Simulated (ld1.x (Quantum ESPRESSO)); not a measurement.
# Pseudopotential generation for N: PAW, PBE

Do these settings give a usable potential? It is generated, then checked for transferability, scattering, ghosts and hardness.

Method: ld1.x (Quantum ESPRESSO) 7.5, PBE, scalar-relativistic.

**1. Settings**

The settings as typed:

```json
{
  "element": "nitrogen (N, Z = 7)",
  "type": "PAW",
  "frozen core": "[He]",
  "valence charge": "5",
  "reference configuration": "2s2 2p3",
  "partial waves": "2s (bound): rcut 0.60, rcutus 0.75 bohr; 2s channel at -0.85 Ry: rcut 0.60, rcutus 0.75 bohr; 2p (bound): rcut 2.25, rcutus 2.75 bohr; 2p channel at -0.15 Ry: rcut 2.25, rcutus 2.75 bohr; 3d channel at 0.05 Ry: rcut 2.20, rcutus 2.95 bohr; 3d channel at 1.75 Ry: rcut 2.20, rcutus 2.95 bohr",
  "local potential": "all-electron potential smoothed inside 1.55 bohr (lloc = -1)",
  "core correction": "Bessel-smoothed model core inside 0.52 bohr",
  "augmentation charge": "BESSEL, radius 0.60 bohr"
}
```

The outer shells as boxes (Hund's rule for the drawing; the calculation is spin-unpolarised):

```
[He] core
2s [↑↓]
2p [↑ ][↑ ][↑ ]
```

An earlier all-electron run gives the scale for the radii.

All-electron outer shells of the reference configuration (PBE, scalar-relativistic, ld1.x):

```csv
shell,level (eV),outermost node (bohr),outermost maximum (bohr)
1s,-384.72,–,0.15
2s,-18.58,0.32,1.02
2p,-7.09,–,0.98
```

**2. Generating the potential**

The input, N.in:

```
 &input
   title='N', zed=7., rel=1, dft='PBE', iswitch=3,
   config='[He] 2s2 2p3 3d-2',
   nld=3, rlderiv=3.20, eminld=-3.0, emaxld=5.0, deld=0.02
 /
 &inputp
   pseudotype=3, lpaw=.true., tm=.true., lloc=-1, rcloc=1.55,
   nlcc=.true., new_core_ps=.true., rcore=0.52,
   which_augfun='BESSEL', rmatch_augfun=0.60,
   file_pseudopw='N.UPF', file_wfcaegen='ae.wfc', file_wfcncgen='nc.wfc', file_beta='beta', file_chi='chi', file_wfcusgen='us.wfc'
 /
6
2S  1  0   2.00   0.00  0.60  0.75  0.0
2S  1  0   0.00  -0.85  0.60  0.75  0.0
2P  2  1   3.00   0.00  2.25  2.75  0.0
2P  2  1   0.00  -0.15  2.25  2.75  0.0
3D  3  2  -2.00   0.05  2.20  2.95  0.0
3D  3  2  -2.00   1.75  2.20  2.95  0.0
 &test
   configts(1)='2s2 2p3'
 /
```

On the command line:

```sh
$ ld1.x < N.in > N.out
```

What the program wrote to N.out (without the banner and most projector matrices):

```text
     Program LD1 v.7.5
     --------------------------- All-electron run ----------------------------

     N
     scalar relativistic calculation

     atomic number is  7.00
     dft =PBE   lsd =0 sic =0 latt =0  beta=0.20 tr2=1.0E-14
     Exchange-correlation= PBE
                           (   1   4   3   4   0   0   0)
     mesh =1085 r(mesh) =  99.89202 a.u. xmin = -7.00 dx = 0.01250
     1 Ry =  13.60569312 eV, c = 137.03599908

     n l     nl                  e(Ry)          e(Ha)          e(eV)
     1 0     1S 1( 2.00)       -28.2764       -14.1382      -384.7204
     2 0     2S 1( 2.00)        -1.3658        -0.6829       -18.5828
     2 1     2P 1( 3.00)        -0.5211        -0.2606        -7.0900

     final scf error:  5.8E-15 reached in  23 iterations

     Etot =    -108.906480 Ry,     -54.453240 Ha,   -1481.748142 eV

     Ekin =     108.686336 Ry,      54.343168 Ha,    1478.752934 eV
     Encl =    -256.222520 Ry,    -128.111260 Ha,   -3486.084983 eV
     Eh   =      51.762930 Ry,      25.881465 Ha,     704.270546 eV
     Exc  =     -13.133226 Ry,      -6.566613 Ha,    -178.686639 eV

     normalization and overlap integrals

     s(1S/1S) =  1.000000  <r> =   0.2297  <r2> =    0.0714  r(max) =   0.1483
     s(2S/2S) =  1.000000  <r> =   1.3197  <r2> =    2.1153  r(max) =   1.0167
     s(2P/2P) =  1.000000  <r> =   1.4841  <r2> =    2.9193  r(max) =   0.9793

     ------------------------ End of All-electron run ------------------------

     --------------------- Generating PAW atomic setup --------------------

      Generating local potential from pseudized AE potential:
      Matching radius rcloc =   1.5500

      Local pseudo, rcloc= 1.536 Estimated cut-off energy=    10.41 Ry

      Computing core charge for nlcc:

       r > 0.52 : true rho core
      Core charge pseudized with two Bessel functions
      Integrated core pseudo-charge :   0.85
      Wfc-us  2S rcutus= 0.744  Estimated cut-off energy=    74.39 Ry
      Wfc-us  2S rcutus= 0.744  Estimated cut-off energy=    75.02 Ry
      Wfc-us  2P rcutus= 2.729  Estimated cut-off energy=    10.99 Ry
      Wfc-us  2P rcutus= 2.729  Estimated cut-off energy=    19.63 Ry
      Wfc-us  3D rcutus= 2.942  Estimated cut-off energy=    11.71 Ry
      Wfc-us  3D rcutus= 2.942  Estimated cut-off energy=    14.65 Ry

     Required augmentation: BESSEL   radius:    0.600000
     Suggested rho cutoff for augmentation: 274.46 Ry

     Estimated PAW energy =  -27.607656 Ryd

     The PAW screened D coefficients
     0.15042     0.21882     0.00000     0.00000     0.00000     0.00000
     0.21882     0.31505     0.00000     0.00000     0.00000     0.00000
     0.00000     0.00000    -0.54859    -0.25855     0.00000     0.00000
     0.00000     0.00000    -0.25855    -0.23884     0.00000     0.00000
     0.00000     0.00000     0.00000     0.00000    -0.00161    -0.00214
     0.00000     0.00000     0.00000     0.00000    -0.00214     0.02677

     The PAW descreened D coefficients (US)
     0.83420     1.10147     0.00000     0.00000     0.00000     0.00000
     1.10147     1.45593     0.00000     0.00000     0.00000     0.00000
     0.00000     0.00000     5.34438     2.25218     0.00000     0.00000
     0.00000     0.00000     2.25218     0.49919     0.00000     0.00000
     0.00000     0.00000     0.00000     0.00000     0.00297     0.08132
     0.00000     0.00000     0.00000     0.00000     0.08132     0.30105

     ------------------- End of pseudopotential generation -------------------

     [... the all-electron block is printed once more ...]


     Computing logarithmic derivative in   3.19108
     Computing logarithmic derivative in   3.19108
     Computing the partial wave expansion
     R is outside the sphere for l=    0 j= 0.00
     R is outside the sphere for l=    0 j= 0.00
     R is outside the sphere for l=    1 j= 0.00
     R is outside the sphere for l=    1 j= 0.00
     R is outside the sphere for l=    2 j= 0.00
     R is outside the sphere for l=    2 j= 0.00

     ---------------------- Testing the pseudopotential ----------------------

     N
     scalar relativistic calculation

     atomic number is  7.00   valence charge is  5.00
     dft = SLA  PW   PBX  PBC   lsd =0 sic =0 latt =0  beta=0.20 tr2=1.0E-14
     mesh =1085 r(mesh) =  99.89202 xmin = -7.00 dx = 0.01250

     n l     nl             e AE (Ry)        e PS (Ry)    De AE-PS (Ry)
     1 0     2S   1( 2.00)       -1.36581       -1.36582        0.00000
     2 1     2P   1( 3.00)       -0.52111       -0.52111        0.00000

     eps = 3.8E-15  iter =  4

     Etot =    -108.906480 Ry,     -54.453240 Ha,   -1481.748142 eV
     Etotps =   -27.607663 Ry,     -13.803832 Ha,    -375.621396 eV

     Ekin =      20.451167 Ry,      10.225584 Ha,     278.252306 eV
     Encl =     -51.263405 Ry,     -25.631702 Ha,    -697.474153 eV
     Ehrt =      16.337799 Ry,       8.168900 Ha,     222.287081 eV
     Ecxc =     -13.133225 Ry,      -6.566613 Ha,    -178.686631 eV
     (Ecc =      -1.838984 Ry,      -0.919492 Ha,     -25.020649 eV)

     ---------------------- End of pseudopotential test ----------------------
```

Run time: 2 s. Hardware: 1 thread of Neoverse-V1, shared host. (Generation and the later configuration tests together.)

Partial waves on a coarse radial grid (AE all-electron, PS pseudo):

```csv
r (bohr),2s AE,2s PS,2p AE,2p PS
0.148,-0.3722,0.0757,0.1369,0.0111
0.295,-0.0628,0.2050,0.3534,0.0432
0.443,0.3167,0.4002,0.5370,0.0937
0.590,0.6057,0.6157,0.6644,0.1576
0.738,0.7874,0.7874,0.7417,0.2301
0.885,0.8750,0.8750,0.7760,0.3043
1.033,0.8948,0.8948,0.7790,0.3750
1.180,0.8697,0.8697,0.7605,0.4361
1.328,0.8172,0.8172,0.7281,0.4842
1.475,0.7505,0.7505,0.6878,0.5162
1.623,0.6775,0.6775,0.6430,0.5316
1.770,0.6044,0.6044,0.5970,0.5308
1.918,0.5338,0.5338,0.5508,0.5162
2.065,0.4683,0.4683,0.5063,0.4908
2.213,0.4082,0.4082,0.4636,0.4583
2.360,0.3545,0.3545,0.4236,0.4225
2.508,0.3064,0.3064,0.3861,0.3861
2.655,0.2643,0.2643,0.3516,0.3516
2.802,0.2274,0.2274,0.3198,0.3198
2.950,0.1951,0.1951,0.2904,0.2904
3.098,0.1671,0.1671,0.2634,0.2634
3.245,0.1431,0.1431,0.2390,0.2390
3.393,0.1222,0.1222,0.2165,0.2165
3.540,0.1044,0.1044,0.1962,0.1962
3.688,0.0889,0.0889,0.1775,0.1775
3.835,0.0758,0.0758,0.1606,0.1606
```

**3. Transferability test**

The input, N.test.in:

```
 &input
   title='N', zed=7., rel=1, dft='PBE', iswitch=2,
   config='[He] 2s2 2p3 3d-2'
 /
 &test
   file_pseudo='N.UPF', nconf=8,
   configts(1)='2s2 2p3',
   configts(2)='2s2 2p2',
   configts(3)='2s2 2p1',
   configts(4)='2s2 2p0',
   configts(5)='2s1 2p4',
   configts(6)='2s0 2p5',
   configts(7)='2s2 2p3.3',
   configts(8)='2s2 2p2.5'
 /
```

On the command line:

```sh
$ ld1.x < N.test.in > N.test.out
```

N.test.out, the pseudopotential blocks, each with the warnings that came before it:

```text
     ---------------------- Testing the pseudopotential ----------------------

     N
     scalar relativistic calculation

     atomic number is  7.00   valence charge is  5.00
     dft =SLA  PW   PBX  PBC   lsd =0 sic =0 latt =0  beta=0.20 tr2=1.0E-14
     mesh =1085 r(mesh) =  99.89202 xmin = -7.00 dx = 0.01250

     n l     nl             e AE (Ry)        e PS (Ry)    De AE-PS (Ry)
     1 0     2S   1( 2.00)       -1.36581       -1.36582        0.00000
     2 1     2P   1( 3.00)       -0.52111       -0.52111        0.00000

     eps = 3.8E-15  iter =  4

     Etot =    -108.906480 Ry,     -54.453240 Ha,   -1481.748142 eV
     Etotps =   -27.607663 Ry,     -13.803832 Ha,    -375.621396 eV

     Ekin =      20.451167 Ry,      10.225584 Ha,     278.252306 eV
     Encl =     -51.263405 Ry,     -25.631702 Ha,    -697.474153 eV
     Ehrt =      16.337799 Ry,       8.168900 Ha,     222.287081 eV
     Ecxc =     -13.133225 Ry,      -6.566613 Ha,    -178.686631 eV
     (Ecc =      -1.838984 Ry,      -0.919492 Ha,     -25.020649 eV)

     ---------------------- End of pseudopotential test ----------------------

     Warning: n=2, l=1 expected 0 nodes, found 1
     ---------------------- Testing the pseudopotential ----------------------

     N
     [...]
     n l     nl             e AE (Ry)        e PS (Ry)    De AE-PS (Ry)
     1 0     2S   1( 2.00)       -2.38592       -2.36811       -0.01781  !
     2 1     2P   1( 2.00)       -1.52057       -1.49064       -0.02993  !

     eps = 4.6E-15  iter = 26

     Etot =    -107.907526 Ry,     -53.953763 Ha,   -1468.156687 eV
     Etotps =   -26.620012 Ry,     -13.310006 Ha,    -362.183716 eV
     dEtot_ae =       0.998954 Ry
     dEtot_ps =       0.987651 Ry,   Delta E=       0.011302 Ry

     [...]
     ---------------------- End of pseudopotential test ----------------------

     BEWARE! Errors in PS-KS equations
     Warning: n=1, l=0 expected 0 nodes, found 1
     ---------------------- Testing the pseudopotential ----------------------

     N
     [...]
     n l     nl             e AE (Ry)        e PS (Ry)    De AE-PS (Ry)
     1 0     2S   1( 2.00)       -3.61318       -5.01524        1.40207  !
     2 1     2P   1( 1.00)       -2.75706       -2.53434       -0.22272  !

     eps = 8.5E-15  iter = 71

     Etot =    -105.786813 Ry,     -52.893407 Ha,   -1439.302915 eV
     Etotps =   -23.589021 Ry,     -11.794510 Ha,    -320.944980 eV
     dEtot_ae =       3.119667 Ry
     dEtot_ps =       4.018642 Ry,   Delta E=      -0.898976 Ry

     [...]
     ---------------------- End of pseudopotential test ----------------------

     ---------------------- Testing the pseudopotential ----------------------

     N
     [...]
     n l     nl             e AE (Ry)        e PS (Ry)    De AE-PS (Ry)
     1 0     2S   1( 2.00)       -5.00709       -5.01524        0.00816  !
     2 1     2P   1( 0.00)       -4.19522       -4.19522        0.00000

     eps = 8.8E-15  iter = 18

     Etot =    -102.326325 Ry,     -51.163163 Ha,   -1392.220578 eV
     Etotps =   -21.054677 Ry,     -10.527339 Ha,    -286.463477 eV
     dEtot_ae =       6.580155 Ry
     dEtot_ps =       6.552986 Ry,   Delta E=       0.027168 Ry

     [...]
     ---------------------- End of pseudopotential test ----------------------

     ---------------------- Testing the pseudopotential ----------------------

     N
     [...]
     n l     nl             e AE (Ry)        e PS (Ry)    De AE-PS (Ry)
     1 0     2S   1( 1.00)       -1.39869       -1.39768       -0.00100
     2 1     2P   1( 4.00)       -0.55190       -0.55794        0.00603  !

     eps = 3.6E-15  iter = 21

     Etot =    -108.060693 Ry,     -54.030347 Ha,   -1470.240630 eV
     Etotps =   -26.765262 Ry,     -13.382631 Ha,    -364.159937 eV
     dEtot_ae =       0.845786 Ry
     dEtot_ps =       0.842402 Ry,   Delta E=       0.003385 Ry

     [...]
     ---------------------- End of pseudopotential test ----------------------

     ---------------------- Testing the pseudopotential ----------------------

     N
     [...]
     n l     nl             e AE (Ry)        e PS (Ry)    De AE-PS (Ry)
     1 0     2S   1( 0.00)       -1.42868       -1.42190       -0.00678  !
     2 1     2P   1( 5.00)       -0.58014       -0.58983        0.00969  !

     eps = 6.3E-15  iter = 21

     Etot =    -107.213001 Ry,     -53.606501 Ha,   -1458.707190 eV
     Etotps =   -25.928194 Ry,     -12.964097 Ha,    -352.771050 eV
     dEtot_ae =       1.693479 Ry
     dEtot_ps =       1.679469 Ry,   Delta E=       0.014009 Ry

     [...]
     ---------------------- End of pseudopotential test ----------------------

     ---------------------- Testing the pseudopotential ----------------------

     N
     [...]
     n l     nl             e AE (Ry)        e PS (Ry)    De AE-PS (Ry)
     1 0     2S   1( 2.00)       -1.11160       -1.11154       -0.00006
     2 1     2P   1( 3.30)       -0.27726       -0.27897        0.00171

     eps = 1.7E-15  iter = 16

     Etot =    -109.025475 Ry,     -54.512738 Ha,   -1483.367158 eV
     Etotps =   -27.726978 Ry,     -13.863489 Ha,    -377.244755 eV
     dEtot_ae =      -0.118996 Ry
     dEtot_ps =      -0.119315 Ry,   Delta E=       0.000319 Ry

     [...]
     ---------------------- End of pseudopotential test ----------------------

     ---------------------- Testing the pseudopotential ----------------------

     N
     [...]
     n l     nl             e AE (Ry)        e PS (Ry)    De AE-PS (Ry)
     1 0     2S   1( 2.00)       -1.84634       -1.84226       -0.00408
     2 1     2P   1( 2.50)       -0.98810       -0.97872       -0.00939  !

     eps = 7.0E-15  iter = 21

     Etot =    -108.532115 Ry,     -54.266058 Ha,   -1476.654655 eV
     Etotps =   -27.235105 Ry,     -13.617552 Ha,    -370.552474 eV
     dEtot_ae =       0.374364 Ry
     dEtot_ps =       0.372559 Ry,   Delta E=       0.001805 Ry

     [...]
     ---------------------- End of pseudopotential test ----------------------
```

1 test gave no usable energy difference (2s2 2p1).

Excitation and ionisation energies from 2s2 2p3, with the error of the potential. A star marks tests that logged a warning.

| valence configuration | charge | ΔE all-electron (eV) | error AE − PS (meV) |
| --- | --- | --- | --- |
| 2s2 2p2 * | +1 | 13.591 | +154 |
| 2s2 2p0 | +3 | 89.528 | +370 |
| 2s1 2p4 | 0 | 11.508 | +46 |
| 2s0 2p5 | 0 | 23.041 | +191 |
| 2s2 2p3.3 | -0.3 | -1.619 | +4.3 |
| 2s2 2p2.5 | +0.5 | 5.093 | +25 |

**4. Logarithmic derivatives**

Taken from the files of the generation run. The phase is arctan(r·u′/u) with u = r·R, unwrapped, with energies in Ry. A pole is an energy at which the radial function vanishes at the test radius. The pseudo phase is shifted by a multiple of π to meet the all-electron one at the reference energy. Levels narrower than the energy grid can be missing from the poles. The last column is the largest difference on the grid between −1 and +1 Ry.

| channel | radius (bohr) | reference (Ry) | poles AE | poles PS | window around the reference with phases within 0.05 rad (Ry) | largest difference near zero (rad) |
| --- | --- | --- | --- | --- | --- | --- |
| s | 3.19 | -1.37 | -1.31, 2.31 | -1.31, 2.31 | the whole range | 0.001 |
| p | 3.19 | -0.52 | -0.42, 2.59 | -0.42, 1.83 | below 0.6 | 0.186 |
| d | 3.19 | 0.05 | 2.16 | 2.13, 2.29 | below 2.2 | 0.001 |

Phases (rad) along the scan:

| E (Ry) | p AE | p PS | s AE | s PS |
| --- | --- | --- | --- | --- |
| -3.00 | 1.387 | 1.386 | 1.378 | 1.378 |
| -2.52 | 1.369 | 1.369 | 1.355 | 1.355 |
| -2.04 | 1.345 | 1.344 | 1.317 | 1.317 |
| -1.56 | 1.306 | 1.305 | 1.162 | 1.162 |
| -1.08 | 1.226 | 1.225 | -1.779 | -1.779 |
| -0.60 | 0.107 | 0.106 | -1.900 | -1.900 |
| -0.12 | -1.826 | -1.826 | -2.072 | -2.072 |
| 0.36 | -2.075 | -2.081 | -2.618 | -2.619 |
| 0.84 | -2.867 | -3.052 | -3.987 | -3.987 |
| 1.32 | -4.194 | -4.396 | -4.467 | -4.467 |
| 1.80 | -4.532 | -4.699 | -4.623 | -4.624 |
| 2.28 | -4.660 | -4.892 | -4.707 | -4.708 |
| 2.76 | -4.737 | -5.295 | -4.771 | -4.771 |
| 3.24 | -4.805 | -6.908 | -4.834 | -4.834 |
| 3.72 | -4.889 | -7.514 | -4.921 | -4.922 |
| 4.20 | -5.050 | -7.667 | -5.102 | -5.104 |
| 4.68 | -5.693 | -7.737 | -5.843 | -5.855 |

**5. Cutoff and ghost test in a Bessel basis**

This step uses the generator's waves and projectors in a separate script. Basis: spherical Bessel functions vanishing at 20 bohr, q² up to the cutoff; potential fixed at the reference.

All-electron valence levels (Ry): 2s -1.3658, 2p -0.5211. The lowest levels of each channel (Ry) by cutoff; the last column sums, over occupied levels, occupation times the distance from the level at 400 Ry. A positive value at high cutoff is not a bound level.

```csv
cutoff (Ry),s #1,p #1,d #1,f #1,Σ f·Δε (mRy)
8,-1.1272,-0.5189,0.0768,0.1195,483.9
12,-1.1398,-0.5210,0.0768,0.1195,452.5
18,-1.1934,-0.5211,0.0768,0.1195,345.0
25,-1.2472,-0.5211,0.0768,0.1195,237.3
35,-1.3132,-0.5211,0.0768,0.1195,105.4
40,-1.3347,-0.5211,0.0768,0.1195,62.3
50,-1.3552,-0.5211,0.0768,0.1195,21.2
60,-1.3622,-0.5211,0.0768,0.1195,7.2
80,-1.3654,-0.5211,0.0768,0.1195,0.9
100,-1.3656,-0.5211,0.0768,0.1195,0.6
400,-1.3658,-0.5211,0.0768,0.1195,0.0
```

The sum stays within 10 mRy from 60 Ry and within 1 mRy from 80 Ry. The sum leaves out empty levels, which can need more. Ghost test: no level below the all-electron spectrum of its channel (s, p, d, f tested).

**6. Results**

```
                                                quantity                                    value
               cutoffs for 10 and 1 mRy, occupied levels                          60 Ry and 80 Ry
                                            bound ghosts                               none found
                            largest test error (AE − PS)  +370 meV, for 2s2 2p0 (1 test unsolved)
largest phase difference near zero energy, channels read                                0.186 rad
         lowest eigenvalue of the overlap (Bessel basis)                                0.354 (p)
```

What this shows: By total energies transferability is poor: the largest error is 370 meV on 89.5 eV, for 2s2 2p0. That test lies far up in energy; among those under 40 eV, nearer to bonding, the largest error is 191 meV. Of the tests 1 gave no usable energy difference, which is a warning in itself. By its cutoff, 60 Ry for the looser tolerance, it is of middling hardness. The slowest occupied level is 2s: taken alone it needs 80 Ry to come within 1 mRy, against 10 Ry for 2p. No bound ghost shows below the valence levels. Near zero energy the largest phase difference among the channels read is 0.19 rad, in the p channel. In the p channel the atom's pole at 2.59 Ry sits lower, at 1.83 Ry, in the pseudo curve. All of this concerns the isolated atom, not yet a solid.
